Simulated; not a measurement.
# Ta2PN: optical response, part 2 of 4

The task, for Ta2PN: relax the cell, relax to small forces and stress, get the dielectric function and estimate band transport.

DFT PBEsol, scalar-relativistic, plane waves, PAW. Earlier steps stand in the parts before. The cell was made up by rule, so the compound may not exist in this form.

### 4 The relaxation

Contents of input.yaml:

```yaml
crystal:
  lattice:
    - [3.4032604305, 0.0, 0.0]
    - [-1.7016302153, 2.9473099885, 0.0]
    - [0.0, 0.0, 6.4039848632]
  atoms:
    - { symbol: Ta, position: [0.3333333333, 0.6666666667, -0.05694087] }
    - { symbol: Ta, position: [0.6666666667, 0.3333333333, 0.5755150312] }
    - { symbol: P, position: [0.3333333333, 0.6666666667, 0.33655596] }
    - { symbol: "N", position: [0.6666666667, 0.3333333333, 0.9148698788] }
basis:
  ecutwfc: 420
kpoints:
  mp_grid: { grid: [15, 15, 8] }
hamiltonian:
  xc: pbesol
scf:
  occupations: { method: gaussian, width: 0.1 }
output:
  forces: true
  stress: true
  eigenvalues: true
relax:
  adjacent_minimum: "off"
  f_tol: 0.005
  max_steps: 80
  cell: { stress_tol: 0.05 }
```

What it wrote:

```text
Warning: RAYON_NUM_THREADS=1 ignored (pool sized by the plan → 1); use --threads N
Engine: dft, aarch64-unknown-linux-gnu
Pseudopotentials: kind: paw
Pseudopotential: Ta, paw, valence charge 13, recommended cutoff 420 eV (normal), Ta.paw
Pseudopotential: P, paw, valence charge 5, recommended cutoff 420 eV (normal), P.paw
Pseudopotential: N, paw, valence charge 5, recommended cutoff 420 eV (normal), N.paw
Functional definition: PBEsol
  exchange = pbesol_x
  correlation = pbesol_c
Crystal: 4 atoms, lattice volume = 64.235 Å³
Basis set: ecut = 420 eV, 1257 PW (Γ), exchange–correlation on 48×48×90 points (8 copies of the dense FFT grid, shifted against one another)
Bands: 22, of which v1, the nominal top of the filled ones, is band 18 counted from 1 (17 counted from 0)
Symmetry: 6 space group operations
Space group: P3m1 (ITA 156), of the structure as read, at distance tolerance 4.0e-5 Å
k-points: 192 of 1800 (time reversal used)
Non-local potential: Ta, projectors of the file, l = 0: 3, l = 1: 2, l = 2: 2, l = 3: 1
Non-local potential: P, projectors of the file, l = 0: 2, l = 1: 2, l = 2: 2
Non-local potential: N, projectors of the file, l = 0: 2, l = 1: 2, l = 2: 1
PAW form: soft (Blöchl's): semilocal exchange-correlation on the pseudo side does not see the compensation charge
PAW frozen core: Ta, regenerated for the run's functional, and the local potential with it (the file was generated under x = pbe(κ = 0.804, μ = 0.2195149727645171), c = pbe(β = 0.06672455060314922))
PAW frozen core: P, regenerated for the run's functional, and the local potential with it (the file was generated under x = pbe(κ = 0.804, μ = 0.2195149727645171), c = pbe(β = 0.06672455060314922))
PAW frozen core: N, regenerated for the run's functional, and the local potential with it (the file was generated under x = pbe(κ = 0.804, μ = 0.2195149727645171), c = pbe(β = 0.06672455060314922))
PAW one-centre angular grid: Ta, 590 points (default); XC on 64 Gauss nodes
PAW one-centre angular grid: P, 110 points (default); XC on 64 Gauss nodes
PAW one-centre angular grid: N, 110 points (default); XC on 64 Gauss nodes
Initial density: superposition of atomic densities (neutral atoms: chi_scale 0, normalization atom), corrected by the library's trained network
Initial wavefunctions: pseudopotential atomic-orbital guess
Functional: x = pbesol(κ = 0.804, μ = 0.12345679012345678), c = pbesol(β = 0.046)
SCF iter   1: F=—  HF=-20733.972723 eV  |F-HF|=—  |Δ(HF+E_count)|=         —  Δρ=1.22e-2  dr2=3.42e-1  ethr=1.77e-3  ⟨swp⟩=5.8  Hψ=20666  notcnv=0
preconditioner: auto → Kerker (q_TF=auto, 2.477 Å⁻¹)  [metal: Δε(μ)=0.014 eV  Ē_g=7.307 eV  σ=0.100 eV  W_gap=0.08  n_scr=22 (ndim 8)  ℏωp=20.7 eV  f_vac=0.000  D(μ)=1.36/eV (n_scr^D=2)]
SCF iter   2: F=—  HF=-20733.937068 eV  |F-HF|=—  |Δ(HF+E_count)|=   3.57e-2  Δρ=4.24e-3  dr2=3.56e-2  ethr=9.50e-4  ⟨swp⟩=1.2  Hψ=5808  notcnv=0
SCF iter   3: F=—  HF=-20733.933356 eV  |F-HF|=—  |Δ(HF+E_count)|=   3.71e-3  Δρ=1.82e-3  dr2=3.95e-3  ethr=9.88e-5  ⟨swp⟩=1.0  Hψ=4223  notcnv=0
SCF iter   4: F=—  HF=-20733.932725 eV  |F-HF|=—  |Δ(HF+E_count)|=   6.31e-4  Δρ=8.39e-4  dr2=6.79e-4  ethr=1.10e-5  ⟨swp⟩=2.0  Hψ=5727  notcnv=0
SCF iter   5: F=—  HF=-20733.932605 eV  |F-HF|=—  |Δ(HF+E_count)|=   1.19e-4  Δρ=2.47e-4  dr2=5.50e-5  ethr=1.89e-6  ⟨swp⟩=2.0  Hψ=5621  notcnv=0
SCF iter   6: F=—  HF=-20733.932608 eV  |F-HF|=—  |Δ(HF+E_count)|=   2.36e-6  Δρ=6.69e-5  dr2=3.59e-6  ethr=1.53e-7  ⟨swp⟩=2.0  Hψ=5299  notcnv=0
SCF iter   7: F=—  HF=-20733.932607 eV  |F-HF|=—  |Δ(HF+E_count)|=   2.21e-7  Δρ=1.85e-5  dr2=4.98e-7  ethr=9.98e-9  ⟨swp⟩=2.0  Hψ=5917  notcnv=0
SCF iter   8: F=-20733.932607 eV  HF=-20733.932607 eV  |F-HF|=2.70e-8  |Δ(HF+E_count)|=   4.59e-8  Δρ=5.78e-6  dr2=4.09e-8  ethr=2.78e-10  ⟨swp⟩=6.0  Hψ=16378  notcnv=0
SCF 1 converged in 8 iterations: F = -20733.932607 eV  dr2 = 4.09e-8
relax step   1: F+E_penalty+E_count = -20733.93260728 eV  Δ(F+E_penalty+E_count) = +0.000e0 eV  max|allowed force component| = 1.617e-2 eV/Å  Δτ_max = 0.0000 Å  P = -0.324 GPa  Ω = 64.235 Å³  (8 SCF iters, dr2 threshold 1.00e-7 eV, accepted)
Crystal: 4 atoms, lattice volume = 64.132 Å³
Initial density: handed on by an earlier stage of this run
Initial wavefunctions: those handed on with the density
iter 1 solved again at ethr=9.20e-7 eV; its pass at ethr=3.10e-3 eV (dr2=3.31e-4 eV) is discarded
SCF iter   1: F=—  HF=-20733.933189 eV  |F-HF|=—  |Δ(HF+E_count)|=         —  Δρ=6.56e-4  dr2=3.47e-4  ethr=9.20e-7  ⟨swp⟩=2.0  Hψ=24780  notcnv=0
preconditioner: auto → Kerker (q_TF=auto, 2.478 Å⁻¹)  [metal: Δε(μ)=0.011 eV  Ē_g=7.355 eV  σ=0.100 eV  W_gap=0.06  n_scr=22 (ndim 8)  ℏωp=20.7 eV  f_vac=0.000  D(μ)=1.61/eV (n_scr^D=4)]
SCF iter   2: F=—  HF=-20733.933146 eV  |F-HF|=—  |Δ(HF+E_count)|=   4.30e-5  Δρ=2.77e-4  dr2=6.07e-5  ethr=9.20e-7  ⟨swp⟩=2.0  Hψ=5489  notcnv=0
SCF iter   3: F=—  HF=-20733.933135 eV  |F-HF|=—  |Δ(HF+E_count)|=   1.05e-5  Δρ=1.21e-4  dr2=1.58e-5  ethr=1.69e-7  ⟨swp⟩=1.5  Hψ=4738  notcnv=0
SCF iter   4: F=—  HF=-20733.933132 eV  |F-HF|=—  |Δ(HF+E_count)|=   3.32e-6  Δρ=2.73e-5  dr2=8.25e-7  ethr=4.38e-8  ⟨swp⟩=2.0  Hψ=5750  notcnv=0
SCF iter   5: F=-20733.933132 eV  HF=-20733.933132 eV  |F-HF|=5.04e-8  |Δ(HF+E_count)|=   1.63e-7  Δρ=1.10e-5  dr2=7.35e-8  ethr=1.11e-9  ⟨swp⟩=6.0  Hψ=17992  notcnv=0
SCF 2 converged in 5 iterations: F = -20733.933132 eV  dr2 = 7.35e-8
relax step   2: F+E_penalty+E_count = -20733.93313185 eV  Δ(F+E_penalty+E_count) = -5.246e-4 eV  max|allowed force component| = 8.375e-3 eV/Å  Δτ_max = 0.0030 Å  P = +0.027 GPa  Ω = 64.132 Å³  energy of the carried Pulay correction = +1.185e-4 eV  (5 SCF iters, dr2 threshold 4.00e-7 eV, accepted)
Crystal: 4 atoms, lattice volume = 64.137 Å³
iter 1 solved again at ethr=1.97e-8 eV; its pass at ethr=3.10e-3 eV (dr2=7.10e-6 eV) is discarded
SCF iter   1: F=—  HF=-20733.933122 eV  |F-HF|=—  |Δ(HF+E_count)|=         —  Δρ=6.80e-5  dr2=7.44e-6  ethr=1.97e-8  ⟨swp⟩=2.0  Hψ=24788  notcnv=0
preconditioner: auto → Kerker (q_TF=auto, 2.478 Å⁻¹)  [metal: Δε(μ)=0.007 eV  Ē_g=7.352 eV  σ=0.100 eV  W_gap=0.04  n_scr=22 (ndim 8)  ℏωp=20.7 eV  f_vac=0.000  D(μ)=1.61/eV (n_scr^D=4)]
SCF iter   2: F=—  HF=-20733.933131 eV  |F-HF|=—  |Δ(HF+E_count)|=   9.54e-6  Δρ=3.24e-5  dr2=1.18e-6  ethr=1.97e-8  ⟨swp⟩=1.4  Hψ=4310  notcnv=0
SCF iter   3: F=—  HF=-20733.933131 eV  |F-HF|=—  |Δ(HF+E_count)|=   1.46e-7  Δρ=1.47e-5  dr2=2.68e-7  ethr=3.26e-9  ⟨swp⟩=2.1  Hψ=5717  notcnv=0
SCF iter   4: F=—  HF=-20733.933131 eV  |F-HF|=—  |Δ(HF+E_count)|=   5.58e-8  Δρ=3.77e-6  dr2=1.87e-8  ethr=7.43e-10  ⟨swp⟩=2.0  Hψ=6118  notcnv=0
SCF iter   5: F=-20733.933131 eV  HF=-20733.933131 eV  |F-HF|=1.55e-9  |Δ(HF+E_count)|=   3.51e-9  Δρ=1.71e-6  dr2=2.62e-9  ethr=1.91e-11  ⟨swp⟩=4.8  Hψ=14505  notcnv=0
SCF 3 converged in 5 iterations: F = -20733.933131 eV  dr2 = 2.62e-9
relax step   3: F+E_penalty+E_count = -20733.93313126 eV  Δ(F+E_penalty+E_count) = +5.941e-7 eV  max|allowed force component| = 9.289e-4 eV/Å  Δτ_max = 0.0003 Å  P = +0.004 GPa  Ω = 64.137 Å³  energy of the carried Pulay correction = +1.129e-4 eV  (5 SCF iters, dr2 threshold 6.87e-9 eV, accepted)
Initial wavefunctions: pseudopotential atomic-orbital guess (no wavefunctions were taken with the density)
iter 1 solved again at ethr=6.83e-8 eV; its pass at ethr=3.10e-3 eV (dr2=2.46e-5 eV) is discarded
SCF iter   1: F=—  HF=-20733.933005 eV  |F-HF|=—  |Δ(HF+E_count)|=         —  Δρ=1.00e-5  dr2=1.16e-8  ethr=6.83e-8  ⟨swp⟩=3.1  Hψ=31320  notcnv=0
preconditioner: auto → Kerker (q_TF=auto, 2.478 Å⁻¹)  [metal: Δε(μ)=0.008 eV  Ē_g=7.352 eV  σ=0.100 eV  W_gap=0.04  n_scr=22 (ndim 8)  ℏωp=20.7 eV  f_vac=0.000  D(μ)=1.61/eV (n_scr^D=4)]
SCF iter   2: F=—  HF=-20733.933016 eV  |F-HF|=—  |Δ(HF+E_count)|=   1.05e-5  Δρ=5.29e-6  dr2=3.67e-9  ethr=3.23e-11  ⟨swp⟩=3.0  Hψ=9300  notcnv=0
SCF iter   3: F=—  HF=-20733.933016 eV  |F-HF|=—  |Δ(HF+E_count)|=   3.27e-9  Δρ=2.26e-6  dr2=8.36e-10  ethr=1.02e-11  ⟨swp⟩=2.0  Hψ=4822  notcnv=0
SCF iter   4: F=—  HF=-20733.933016 eV  |F-HF|=—  |Δ(HF+E_count)|=  7.13e-10  Δρ=2.29e-7  dr2=9.05e-11  ethr=2.32e-12  ⟨swp⟩=2.0  Hψ=5354  notcnv=0
SCF iter   5: F=-20733.933016 eV  HF=-20733.933016 eV  |F-HF|=2.18e-11  |Δ(HF+E_count)|=  7.28e-12  Δρ=1.42e-7  dr2=2.48e-11  ethr=1.00e-12  ⟨swp⟩=5.4  Hψ=15889  notcnv=0
SCF 4 converged in 5 iterations: F = -20733.933016 eV  dr2 = 2.48e-11
relax step   4: F+E_penalty+E_count = -20733.93301567 eV  Δ(F+E_penalty+E_count) = +1.156e-4 eV  max|allowed force component| = 9.783e-4 eV/Å  Δτ_max = 0.0000 Å  P = +0.001 GPa  Ω = 64.137 Å³  stress off target by 6.50e-3 GPa  SCF on the basis re-selected at this cell (its energy is not comparable with the rows above)  (5 SCF iters)
basis re-selected at this cell: Δ(F+E_penalty+E_count) = +1.156e-4 eV, ΔP = -0.003 GPa vs the last step (what re-selecting the basis moved, of the pressure what is left beyond the Pulay correction that the steps carried, after the strain that the cell walked since its last selection, with what the two solves' SCF thresholds leave and, on support functions, any second-order correction that the steps lacked; it is no measure of the basis error at this ecutwfc). This SCF's stress stands 6.50e-3 GPa from its target on what of the cell is left free (relax.cell.stress_tol is 5.00e-2 GPa) and its largest allowed force component is 9.78e-4 eV/Å (relax.f_tol is 5.00e-3 eV/Å): within both
SCF converged after 5 iterations
Free energy (F): -20733.933016 eV
Harris-Foulkes:  -20733.933016 eV  (|F-HF|=2.18e-11)
Internal energy: -20733.924948 eV  (E = F + TS)
E sigma→0 (E₀):  -20733.928982 eV
Entropy (-TS):   -0.008068 eV (-2.017 meV/atom)
Fermi energy:    13.562672 eV
--- Per-component energies (eV) ---
  E_band       = -304.135900
  E_kinetic    = 934.686673
  E_local      = -2038.647388  (includes V_loc(G=0)·N_el)
  E_nonlocal   = 115.043878
  E_hartree    = 743.557555
  E_xc         = -554.287978
  E_vxc        = -543.990667  (∫ρ·V_xc dr)
  E_paw        = -17222.547656  (= ΣΔE_a)
  E_vpaw       = -258.343789  (= ΣTr[D̂ρ^β])
  E_aug_tail   = 0.000367  (compensation charges beyond the density's cutoff)
  E_ewald      = -2712.231888
  E_core_change = 0.501488  (= ΣΔE_core)
  E_smearing   = -0.008068  (= −TS)
  E_closure    = 0.000000  (closes the sum)
  Σ components = -20733.933016   (vs F -20733.933016, Δ=0.00e0)
--- Forces (eV/Å), atoms counted from 1 ---
  atom   1  Ta    -0.00000000    -0.00000000     0.00097916
  atom   2  Ta     0.00000000     0.00000000     0.00024307
  atom   3  P      0.00000000     0.00000000    -0.00083610
  atom   4  N      0.00000000     0.00000000    -0.00038262
  max |Σ_I F_I| component: 3.51e-6 eV/Å
--- Stress (GPa, compression-positive) ---
       -0.001390      -0.000000       0.000000
       -0.000000      -0.001390       0.000000
        0.000000       0.000000       0.006499
  P = ⅓ Tr σ = 0.0012 GPa (0.012 kbar)
--- Band table (eV; the first three rows and the last of 192) ---
  k-point 0: bands = ["-54.7091", "-54.0677", "-21.3220", "-21.3220", "-21.2404", "-20.5907", "-20.4712", "-20.4712", "-2.8572", "2.4914", "6.9267", "6.9267", "7.7094", "9.5865", "11.7325", "12.5486", "12.5486", "13.7862", "13.7862", "16.1522", "16.1522", "16.3319"]
  k-point 1: bands = ["-54.7091", "-54.0677", "-21.3220", "-21.3220", "-21.2395", "-20.5917", "-20.4712", "-20.4712", "-2.8523", "2.4863", "6.9259", "6.9259", "7.7072", "9.4099", "12.0349", "12.5163", "12.5163", "13.8636", "13.8636", "16.1196", "16.1196", "16.3317"]
  k-point 2: bands = ["-54.7091", "-54.0677", "-21.3220", "-21.3220", "-21.2375", "-20.5941", "-20.4712", "-20.4712", "-2.8402", "2.4738", "6.9243", "6.9243", "7.7065", "9.0788", "12.4479", "12.4479", "12.7167", "14.0553", "14.0553", "16.0177", "16.0177", "16.3214"]
  k-point 191: bands = ["-54.6939", "-54.0570", "-21.6590", "-21.5291", "-21.1599", "-20.6183", "-20.6117", "-20.5870", "-1.3973", "4.3791", "7.4466", "7.7395", "8.7775", "9.9252", "9.9889", "11.5495", "12.2096", "12.6677", "13.4225", "14.6570", "15.8750", "17.1939"]
--- Relaxed structure (3 steps of the walk, 3 accepted, 1 SCFs on fresh bases) ---
  F+E_penalty+E_count = -20733.93301567 eV   max|allowed force component| = 9.783e-4 eV/Å   (the final SCF, on the basis selected at the relaxed cell)
  cell:  # Å, volume = 64.1373 Å³
    - [3.397972426022721, 2.882272952941419e-11, 9.030341695130428e-21]
    - [-1.6989862130363214, 2.942730442280304, -4.5151708475609654e-21]
    - [1.6992578941928474e-20, 1.5316090310469428e-31, 6.414164992851008]
  atoms:
    - { symbol: Ta, position: [0.3333333333333333, 0.6666666666666664, -0.05656999958980622] }
    - { symbol: Ta, position: [0.6666666666666666, 0.3333333333333332, 0.5755778448892812] }
    - { symbol: P, position: [0.3333333333333333, 0.6666666666666664, 0.3365434544661125] }
    - { symbol: N, position: [0.6666666666666666, 0.3333333333333332, 0.9144487002344124] }
```

It took 91 s on 1 thread of an Arm CPU, shared host; peak memory 0.55 GiB.

Step by step:

| step | E - E(step 1) (eV/cell) | largest force component (eV/Å) | pressure (GPa) | volume (Å³) |
| --- | --- | --- | --- | --- |
| 1 | 0.0000 | 0.0162 | -0.32 | 64.23 |
| 2 | -0.0005 | 0.0084 | 0.03 | 64.13 |
| 3 | -0.0005 | 0.0009 | 0.00 | 64.14 |
| 4 | -0.0004 | 0.0010 | 0.00 | 64.14 |

Step 1 is the start. Step 4 repeats the geometry before it on a plane-wave basis chosen anew for that cell, so its energy need not be comparable with the rows above.

|  | before | after | change |
| --- | --- | --- | --- |
| a (Å) | 3.403 | 3.398 | -0.2 % |
| b (Å) | 3.403 | 3.398 | -0.2 % |
| c (Å) | 6.404 | 6.414 | +0.2 % |
| volume (Å³/atom) | 16.06 | 16.03 | -0.2 % |
| shortest distance (Å) | 1.973 | 1.971 | -0.1 % |
| space group (0.01 Å) | P3m1 | P3m1 | same |

Forces and stress were held to the start's 6 operations: a distortion of lower symmetry was not tested.

It is a trial structure (swap of N by P on half of its sites in TaN), so another structure or a mixture of phases may lie lower.

(Continued in part 3 of 4.)
